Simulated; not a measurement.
**K+ with CH₂O₂: superposition error and deformation**

The task here is to estimate one member of a computed series from the others.

Method: PBE0-D4 structures, single points in def2-TZVPPD; program: unnamed code, Gaussian basis.

Levels: PBE-D4, revPBE-D4, BLYP-D4, r2SCAN-D4, B97M-V, PBE0-D4, B3LYP-D4, HSE06-D4, wB97X-V, wB97M-V, B2PLYP, Hartree-Fock, MP2, CCSD, CCSD(T).

Cores are frozen in the correlated methods. The outer core shell of Li, Na, Mg and K is correlated. B3LYP uses VWN-RPA correlation. B2PLYP carries no dispersion term here.

129 further runs of the same task are left out: 129 set aside as unsound or not needed.

## The system as given

The relaxed pair: 6 atoms, charge 1, spin multiplicity 1.

Atoms are counted from 1 here; the program's logs count them from 0.

Bond lengths: K1–O4 2.554 Å, O2–C3 1.306 Å, O2–H5 0.971 Å, C3–O4 1.213 Å, C3–H6 1.096 Å. Angles: C3–O2–H5 110.5°, O2–C3–O4 125.3°, O2–C3–H6 111.0°, O4–C3–H6 123.7°, K1–O4–C3 165.2°.

Coordinates:

| atom | x (Å) | y (Å) | z (Å) |
| --- | --- | --- | --- |
| K1 | -0.3253 | -0.0270 | -3.2333 |
| O2 | 0.5452 | -0.2009 | 1.4404 |
| C3 | -0.2776 | 0.1786 | 0.5004 |
| O4 | -0.1063 | 0.0139 | -0.6889 |
| H5 | 1.3221 | -0.6378 | 1.0558 |
| H6 | -1.1582 | 0.6731 | 0.9257 |

Atoms 1 to 1 are fragment A (K+), the rest fragment B (CH₂O₂). From earlier runs, pair energy (eV) and counterpoise interaction (kJ/mol):

| method | E(pair) | interaction |
| --- | --- | --- |
| PBE-D4 | -21475.47388 | -83.95 |
| revPBE-D4 | -21482.84394 | -79.56 |
| BLYP-D4 | -21486.11201 | -83.94 |
| r2SCAN-D4 | -21483.38316 | -84.63 |
| B97M-V | -21481.48735 | -84.97 |
| PBE0-D4 | -21476.71859 | -86.03 |
| B3LYP-D4 | -21487.39411 | -86.95 |
| HSE06-D4 | -21476.25725 | -86.00 |
| wB97X-V | -21482.96839 | -86.01 |
| wB97M-V | -21484.69185 | -85.88 |
| B2PLYP | -21479.43996 | -82.83 |
| MP2 | -21460.78407 | -79.84 |
| CCSD(T) | -21462.00295 | -80.25 |

First each fragment is run alone in its own basis, frozen in the shape it has in the pair (a, b).

The first run:

Contents of a/in.yaml:

```yaml
crystal:
  periodic: [false, false, false]
  atoms:
    - {symbol: K, position_ang: [-0.325284, -0.027022, -3.233270]}
basis:
  gaussian: {orbitals: "def2-TZVPPD.json"}
total_charge: 1
hamiltonian: {xc: {name: wB97X-V}}
```

Contents of b/in.yaml:

```yaml
crystal:
  periodic: [false, false, false]
  atoms:
    - {symbol: O, position_ang: [0.545242, -0.200891, 1.440436]}
    - {symbol: C, position_ang: [-0.277624, 0.178582, 0.500354]}
    - {symbol: O, position_ang: [-0.106323, 0.013948, -0.688883]}
    - {symbol: H, position_ang: [1.322061, -0.637766, 1.055805]}
    - {symbol: H, position_ang: [-1.158173, 0.673148, 0.925658]}
basis:
  gaussian: {orbitals: "def2-TZVPPD.json"}
hamiltonian: {xc: {name: wB97X-V}}
```

The basis file named in the input lies beside it (Basis Set Exchange, JSON).

The same command starts each run, in its folder.

Command:

```sh
$ dft run in.yaml --threads 2 --pin off --events-out ev --progress --plain --max-ram 5222MiB
```

Among the steps run: wB97X-V/def2-TZVPPD; wB97M-V/def2-TZVPPD; B2PLYP/def2-TZVPPD; B97M-V/def2-TZVPPD; CCSD(T)/def2-TZVPPD; Relaxing CH₂O₂ alone; PBE-D4/def2-TZVPPD; r2SCAN-D4/def2-TZVPPD; PBE0-D4/def2-TZVPPD; B3LYP-D4/def2-TZVPPD; BLYP-D4/def2-TZVPPD; revPBE-D4/def2-TZVPPD; HSE06-D4/def2-TZVPPD.

One table of the session follows, with a row left open; its other results are not shown here.

| method | interaction with counterpoise (kJ/mol) |
| --- | --- |
| PBE-D4 | -83.95 |
| revPBE-D4 | -79.56 |
| BLYP-D4 | -83.94 |
| r2SCAN-D4 | -84.63 |
| B97M-V | -84.97 |
| PBE0-D4 | -86.03 |
| B3LYP-D4 | -86.95 |
| HSE06-D4 | -86.00 |
| wB97X-V | -86.01 |
| wB97M-V | -85.88 |
| B2PLYP | -82.83 |
| Hartree-Fock | -85.44 |
| MP2 | -79.84 |
| CCSD | ? |
| CCSD(T) | -80.25 |

Q: Estimate the row for CCSD from the others.

The run gave: interaction with counterpoise (kJ/mol): -81.15. In the column «interaction with counterpoise (kJ/mol)» it lies between B2PLYP (-82.83) and CCSD(T) (-80.25).

Timing: 205 of the runs behind this took 0.25 to 72 s of wall time each (median 3.3 s), on 2 threads (processor not recorded). Of these: revPBE/def2-TZVPPD (2 runs), 0.25 to 1.8 s each; PBE/def2-TZVPPD (9 runs), 0.25 to 2.4 s each; r2SCAN/def2-TZVPPD (9 runs), 0.5 to 3 s each; r2SCAN-D4/def2-TZVPPD (18 runs, 5 to 6 atoms), 2 to 5.5 s each; wB97M-V/def2-TZVPPD (27 runs), 1 to 13 s each; PBE0-D4/def2-TZVP vibrational analysis (6 atoms), 70 s. This isn't a like-for-like benchmark. The program was a development build.
